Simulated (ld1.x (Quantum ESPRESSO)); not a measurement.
# Pseudopotential generation for platinum: PAW, PBEsol, part 2 of 2

Do these settings give a usable potential? It is generated, then checked for transferability, scattering, ghosts and hardness.

ld1.x (Quantum ESPRESSO) 7.5; PBEsol, scalar-relativistic. The steps go on from the part before.

## Step 3: Transferability test

File Pt.test.in:

```
 &input
   title='Pt', zed=78., rel=1, dft='PBESOL', iswitch=2,
   config='[Xe] 4f14 5d9 6s1 6p0'
 /
 &test
   file_pseudo='Pt.UPF', nconf=8,
   configts(1)='5d9 6s1 6p0',
   configts(2)='5d9 6s0 6p0',
   configts(3)='5d8 6s0 6p0',
   configts(4)='5d7 6s0 6p0',
   configts(5)='5d8 6s2 6p0',
   configts(6)='5d8 6s1 6p1',
   configts(7)='5d6 6s0 6p0',
   configts(8)='5d8 6s1 6p0'
 /
```

Command:

```sh
$ ld1.x < Pt.test.in > Pt.test.out
```

Pt.test.out, the pseudopotential blocks, each with the warnings that came before it:

```text
     ---------------------- Testing the pseudopotential ----------------------

     Pt
     scalar relativistic calculation

     atomic number is 78.00   valence charge is 10.00
     dft =SLA  PW   PSX  PSC   lsd =0 sic =0 latt =0  beta=0.20 tr2=1.0E-14
     mesh =1277 r(mesh) =  98.81913 xmin = -7.00 dx = 0.01250

     n l     nl             e AE (Ry)        e PS (Ry)    De AE-PS (Ry)
     3 2     5D   1( 9.00)       -0.45326       -0.45327        0.00000
     1 0     6S   1( 1.00)       -0.41873       -0.41873        0.00000
     2 1     6P   1( 0.00)       -0.05721       -0.05721        0.00000

     eps = 2.8E-17  iter =  6

     Etot =  -36816.733069 Ry,  -18408.366535 Ha, -500917.171929 eV
     Etotps =  -736.552812 Ry,    -368.276406 Ha,  -10021.311535 eV

     Ekin =     132.400833 Ry,      66.200417 Ha,    1801.405104 eV
     Encl =    -221.493985 Ry,    -110.746993 Ha,   -3013.579194 eV
     Ehrt =      50.609739 Ry,      25.304870 Ha,     688.580580 eV
     Ecxc =    -698.069399 Ry,    -349.034700 Ha,   -9497.718025 eV
     (Ecc =      -1.964491 Ry,      -0.982246 Ha,     -26.728262 eV)

     ---------------------- End of pseudopotential test ----------------------

     ---------------------- Testing the pseudopotential ----------------------

     Pt
     scalar relativistic calculation

     atomic number is 78.00   valence charge is 10.00
     dft =SLA  PW   PSX  PSC   lsd =0 sic =0 latt =0  beta=0.20 tr2=1.0E-14
     mesh =1277 r(mesh) =  98.81913 xmin = -7.00 dx = 0.01250

     n l     nl             e AE (Ry)        e PS (Ry)    De AE-PS (Ry)
     3 2     5D   1( 9.00)       -1.05345       -1.05294       -0.00050
     1 0     6S   1( 0.00)       -0.94766       -0.94802        0.00036
     2 1     6P   1( 0.00)       -0.48245       -0.48279        0.00034

     eps = 3.8E-15  iter =  9

     Etot =  -36816.055030 Ry,  -18408.027515 Ha, -500907.946740 eV
     Etotps =  -735.874336 Ry,    -367.937168 Ha,  -10012.080386 eV
     dEtot_ae =       0.678039 Ry
     dEtot_ps =       0.678477 Ry,   Delta E=      -0.000438 Ry

     Ekin =     132.290101 Ry,      66.145050 Ha,    1799.898513 eV
     Encl =    -215.261488 Ry,    -107.630744 Ha,   -2928.781745 eV
     Ehrt =      44.806126 Ry,      22.403063 Ha,     609.618397 eV
     Ecxc =    -697.709074 Ry,    -348.854537 Ha,   -9492.815551 eV
     (Ecc =      -1.964491 Ry,      -0.982246 Ha,     -26.728262 eV)

     ---------------------- End of pseudopotential test ----------------------

     ---------------------- Testing the pseudopotential ----------------------

     Pt
     scalar relativistic calculation

     atomic number is 78.00   valence charge is 10.00
     dft =SLA  PW   PSX  PSC   lsd =0 sic =0 latt =0  beta=0.20 tr2=1.0E-14
     mesh =1277 r(mesh) =  98.81913 xmin = -7.00 dx = 0.01250

     n l     nl             e AE (Ry)        e PS (Ry)    De AE-PS (Ry)
     3 2     5D   1( 8.00)       -1.90428       -1.91031        0.00603  !
     1 0     6S   1( 0.00)       -1.62648       -1.62777        0.00129
     2 1     6P   1( 0.00)       -1.04624       -1.04971        0.00347

     eps = 7.9E-15  iter =  8

     Etot =  -36814.585326 Ry,  -18407.292663 Ha, -500887.950396 eV
     Etotps =  -734.402353 Ry,    -367.201176 Ha,   -9992.053043 eV
     dEtot_ae =       2.147743 Ry
     dEtot_ps =       2.150460 Ry,   Delta E=      -0.002716 Ry

     Ekin =     128.762727 Ry,      64.381364 Ha,    1751.906153 eV
     Encl =    -203.711402 Ry,    -101.855701 Ha,   -2771.634828 eV
     Ehrt =      37.325938 Ry,      18.662969 Ha,     507.845264 eV
     Ecxc =    -696.779616 Ry,    -348.389808 Ha,   -9480.169633 eV
     (Ecc =      -1.964491 Ry,      -0.982246 Ha,     -26.728262 eV)

     ---------------------- End of pseudopotential test ----------------------

     Warning: n=2, l=1 expected 0 nodes, found 1
     ---------------------- Testing the pseudopotential ----------------------

     Pt
     scalar relativistic calculation

     atomic number is 78.00   valence charge is 10.00
     dft =SLA  PW   PSX  PSC   lsd =0 sic =0 latt =0  beta=0.20 tr2=1.0E-14
     mesh =1277 r(mesh) =  98.81913 xmin = -7.00 dx = 0.01250

     n l     nl             e AE (Ry)        e PS (Ry)    De AE-PS (Ry)
     3 2     5D   1( 7.00)       -2.85146       -2.87363        0.02217  !
     1 0     6S   1( 0.00)       -2.37619       -2.38283        0.00664  !
     2 1     6P   1( 0.00)       -1.69056       -2.12952        0.43896  !

     eps = 8.7E-15  iter = 15

     Etot =  -36812.215138 Ry,  -18406.107569 Ha, -500855.702347 eV
     Etotps =  -732.018467 Ry,    -366.009234 Ha,   -9959.618625 eV
     dEtot_ae =       4.517931 Ry
     dEtot_ps =       4.534345 Ry,   Delta E=      -0.016414 Ry

     Ekin =     122.569922 Ry,      61.284961 Ha,    1667.648748 eV
     Encl =    -188.866988 Ry,     -94.433494 Ha,   -2569.666278 eV
     Ehrt =      29.901653 Ry,      14.950826 Ha,     406.832714 eV
     Ecxc =    -695.623055 Ry,    -347.811527 Ha,   -9464.433811 eV
     (Ecc =      -1.964491 Ry,      -0.982246 Ha,     -26.728262 eV)

     ---------------------- End of pseudopotential test ----------------------

     ---------------------- Testing the pseudopotential ----------------------

     Pt
     scalar relativistic calculation

     atomic number is 78.00   valence charge is 10.00
     dft =SLA  PW   PSX  PSC   lsd =0 sic =0 latt =0  beta=0.20 tr2=1.0E-14
     mesh =1277 r(mesh) =  98.81913 xmin = -7.00 dx = 0.01250

     n l     nl             e AE (Ry)        e PS (Ry)    De AE-PS (Ry)
     3 2     5D   1( 8.00)       -0.59320       -0.59665        0.00345
     1 0     6S   1( 2.00)       -0.48126       -0.48075       -0.00051
     2 1     6P   1( 0.00)       -0.08195       -0.08184       -0.00011

     eps = 1.1E-15  iter = 25

     Etot =  -36816.660455 Ry,  -18408.330227 Ha, -500916.183964 eV
     Etotps =  -736.478641 Ry,    -368.239321 Ha,  -10020.302384 eV
     dEtot_ae =       0.072614 Ry
     dEtot_ps =       0.074171 Ry,   Delta E=      -0.001557 Ry

     Ekin =     130.675122 Ry,      65.337561 Ha,    1777.925604 eV
     Encl =    -218.725591 Ry,    -109.362796 Ha,   -2975.913270 eV
     Ehrt =      49.270609 Ry,      24.635304 Ha,     670.360781 eV
     Ecxc =    -697.698780 Ry,    -348.849390 Ha,   -9492.675499 eV
     (Ecc =      -1.964491 Ry,      -0.982246 Ha,     -26.728262 eV)

     ---------------------- End of pseudopotential test ----------------------

     ---------------------- Testing the pseudopotential ----------------------

     Pt
     scalar relativistic calculation

     atomic number is 78.00   valence charge is 10.00
     dft =SLA  PW   PSX  PSC   lsd =0 sic =0 latt =0  beta=0.20 tr2=1.0E-14
     mesh =1277 r(mesh) =  98.81913 xmin = -7.00 dx = 0.01250

     n l     nl             e AE (Ry)        e PS (Ry)    De AE-PS (Ry)
     3 2     5D   1( 8.00)       -0.73308       -0.73575        0.00267
     1 0     6S   1( 1.00)       -0.58353       -0.58322       -0.00031
     2 1     6P   1( 1.00)       -0.15401       -0.15398       -0.00004

     eps = 7.4E-15  iter = 16

     Etot =  -36816.245953 Ry,  -18408.122977 Ha, -500910.544378 eV
     Etotps =  -736.064341 Ry,    -368.032171 Ha,  -10014.665543 eV
     dEtot_ae =       0.487116 Ry
     dEtot_ps =       0.488471 Ry,   Delta E=      -0.001355 Ry

     Ekin =     130.556641 Ry,      65.278320 Ha,    1776.313592 eV
     Encl =    -216.989313 Ry,    -108.494657 Ha,   -2952.290009 eV
     Ehrt =      47.905576 Ry,      23.952788 Ha,     651.788565 eV
     Ecxc =    -697.537245 Ry,    -348.768622 Ha,   -9490.477691 eV
     (Ecc =      -1.964491 Ry,      -0.982246 Ha,     -26.728262 eV)

     ---------------------- End of pseudopotential test ----------------------

     ---------------------- Testing the pseudopotential ----------------------

     Pt
     scalar relativistic calculation

     atomic number is 78.00   valence charge is 10.00
     dft =SLA  PW   PSX  PSC   lsd =0 sic =0 latt =0  beta=0.20 tr2=1.0E-14
     mesh =1277 r(mesh) =  98.81913 xmin = -7.00 dx = 0.01250

     n l     nl             e AE (Ry)        e PS (Ry)    De AE-PS (Ry)
     3 2     5D   1( 6.00)       -3.87780       -3.92767        0.04987  !
     1 0     6S   1( 0.00)       -3.18526       -3.20374        0.01849  !
     2 1     6P   1( 0.00)       -2.40062       -2.40062        0.00000

     eps = 5.3E-15  iter =  9

     Etot =  -36808.857436 Ry,  -18404.428718 Ha, -500810.018485 eV
     Etotps =  -728.624845 Ry,    -364.312423 Ha,   -9913.446044 eV
     dEtot_ae =       7.875633 Ry
     dEtot_ps =       7.927967 Ry,   Delta E=      -0.052335 Ry

     Ekin =     113.469126 Ry,      56.734563 Ha,    1543.826103 eV
     Encl =    -170.692038 Ry,     -85.346019 Ha,   -2322.383493 eV
     Ehrt =      22.855832 Ry,      11.427916 Ha,     310.969431 eV
     Ecxc =    -694.257764 Ry,    -347.128882 Ha,   -9445.858085 eV
     (Ecc =      -1.964491 Ry,      -0.982246 Ha,     -26.728262 eV)

     ---------------------- End of pseudopotential test ----------------------

     ---------------------- Testing the pseudopotential ----------------------

     Pt
     scalar relativistic calculation

     atomic number is 78.00   valence charge is 10.00
     dft =SLA  PW   PSX  PSC   lsd =0 sic =0 latt =0  beta=0.20 tr2=1.0E-14
     mesh =1277 r(mesh) =  98.81913 xmin = -7.00 dx = 0.01250

     n l     nl             e AE (Ry)        e PS (Ry)    De AE-PS (Ry)
     3 2     5D   1( 8.00)       -1.21561       -1.21978        0.00417
     1 0     6S   1( 1.00)       -1.03006       -1.03019        0.00014
     2 1     6P   1( 0.00)       -0.53278       -0.53315        0.00037

     eps = 7.5E-15  iter = 12

     Etot =  -36815.909838 Ry,  -18407.954919 Ha, -500905.971306 eV
     Etotps =  -735.727967 Ry,    -367.863983 Ha,  -10010.088938 eV
     dEtot_ae =       0.823231 Ry
     dEtot_ps =       0.824846 Ry,   Delta E=      -0.001615 Ry

     Ekin =     130.186186 Ry,      65.093093 Ha,    1771.273301 eV
     Encl =    -211.958439 Ry,    -105.979219 Ha,   -2883.841472 eV
     Ehrt =      43.308654 Ry,      21.654327 Ha,     589.244254 eV
     Ecxc =    -697.264368 Ry,    -348.632184 Ha,   -9486.765021 eV
     (Ecc =      -1.964491 Ry,      -0.982246 Ha,     -26.728262 eV)

     ---------------------- End of pseudopotential test ----------------------
```

Excitation and ionisation energies from 5d9 6s1 6p0, with the error of the potential. A star marks tests that logged a warning.

| valence configuration | charge | ΔE all-electron (eV) | error AE − PS (meV) |
| --- | --- | --- | --- |
| 5d9 6s0 6p0 | +1 | 9.225 | -6.0 |
| 5d8 6s0 6p0 | +2 | 29.222 | -37 |
| 5d7 6s0 6p0 * | +3 | 61.470 | -223 |
| 5d8 6s2 6p0 | 0 | 0.988 | -21 |
| 5d8 6s1 6p1 | 0 | 6.628 | -18 |
| 5d6 6s0 6p0 | +4 | 107.153 | -712 |
| 5d8 6s1 6p0 | +1 | 11.201 | -22 |

## Step 4: Logarithmic derivatives

Taken from the files of the generation run. The phase is arctan(r·u′/u) with u = r·R, unwrapped, with energies in Ry. A pole is an energy at which the radial function vanishes at the test radius. The pseudo phase is shifted by a multiple of π to meet the all-electron one at the reference energy. Levels narrower than the energy grid can be missing from the poles. The last column is the largest difference on the grid between −1 and +1 Ry.

```tsv
channel	radius (bohr)	reference (Ry)	poles AE	poles PS	window around the reference with phases within 0.05 rad (Ry)	largest difference near zero (rad)
s	3.49	-0.42	0.14, 4.58	0.14, 4.49	the whole range	0.000
p	3.49	-0.06	1.12	1.12	below 3.0	0.000
d	3.49	-0.45	-0.37, 2.87	-0.37, 2.82	below 3.9	0.001
```

Phases (rad) along the scan:

```csv
E (Ry),d AE,d PS,p AE,p PS
-2.00,1.371,1.371,1.351,1.351
-1.52,1.340,1.340,1.312,1.311
-1.04,1.280,1.280,1.240,1.240
-0.56,0.698,0.698,1.067,1.066
-0.08,-1.802,-1.802,0.193,0.193
0.40,-1.994,-1.994,-1.238,-1.238
0.88,-2.514,-2.514,-1.508,-1.508
1.36,-3.997,-4.001,-1.619,-1.618
1.84,-4.478,-4.481,-1.704,-1.703
2.32,-4.625,-4.629,-1.818,-1.813
2.80,-4.704,-4.710,-2.088,-2.068
3.28,-4.762,-4.775,-3.388,-3.309
3.76,-4.822,-4.853,-4.331,-4.322
4.24,-4.908,-5.031,-4.530,-4.532
4.72,-5.102,-6.618,-4.613,-4.618
```

## Step 5: Plane-wave convergence, by spherical Bessel functions

A separate test, outside the generator: the pseudo-atom's Hamiltonian at the reference potential is diagonalised in spherical Bessel functions j_l(qr) that vanish at 20 bohr, with q² up to the cutoff.

All-electron valence levels (Ry): 6s -0.4187, 6p -0.0572, 5d -0.4533. The lowest levels of each channel (Ry) by cutoff; the last column sums, over occupied levels, occupation times the distance from the level at 400 Ry. A positive value at high cutoff is not a bound level.

```csv
cutoff (Ry),s #1,s #2,p #1,d #1,f #1,Σ f·Δε (mRy)
8,-0.4188,0.0113,-0.0571,-0.2407,0.1145,1913.1
12,-1.8532,-0.4187,-0.0571,-0.4072,0.1145,414.3
18,-3.8042,-0.4187,-0.0571,-0.4514,0.1145,17.0
21,-4.1256,-0.4187,-0.0571,-0.4528,0.1145,4.3
25,-4.3075,-0.4187,-0.0571,-0.4529,0.1145,3.5
35,-4.4874,-0.4187,-0.0571,-0.4532,0.1145,0.6
45,-4.5123,-0.4187,-0.0571,-0.4532,0.1145,0.4
400,-4.5166,-0.4187,-0.0571,-0.4533,0.1145,0.0
```

The sum stays within 10 mRy from 21 Ry and within 1 mRy from 35 Ry. The sum leaves out empty levels, which can need more. Ghost test: ghost state, bound below the all-electron valence or empty levels of the same l: s at -61.5 eV.

## Step 6: Summary of results

What follows sums up all 2 parts.

| quantity | value |
| --- | --- |
| cutoffs for 10 and 1 mRy, occupied levels | 21 Ry and 35 Ry |
| bound ghosts | s at -61.45 eV |
| largest test error (AE − PS) | -712 meV, for 5d6 6s0 6p0 |
| largest phase difference near zero energy, channels read | 0.001 rad |
| lowest eigenvalue of the overlap (Bessel basis) | 0.274 (s) |
| density cutoff estimated by the generator | 114 Ry |

In words: It has a bound ghost (s), a state that the atom doesn't have, and that rules the file out. By total energies transferability is poor: the largest error is 712 meV on 107.2 eV, for 5d6 6s0 6p0. That test lies far up in energy; among those under 40 eV, nearer to bonding, the largest error is 37 meV. By its cutoff, 21 Ry for the looser tolerance, it is soft on the atom at that tolerance. The slowest occupied level is 5d: taken alone it needs 21 Ry to come within 1 mRy, against 12 Ry for 6s. Near zero energy the phases of the channels with partial waves agree within 0.001 rad. These are tests on the free atom; a crystal test is still owed.

Cost: the calculation behind this took 2.8 s of wall time on one thread of Arm Neoverse V1. The machine was shared, so the time is rough.
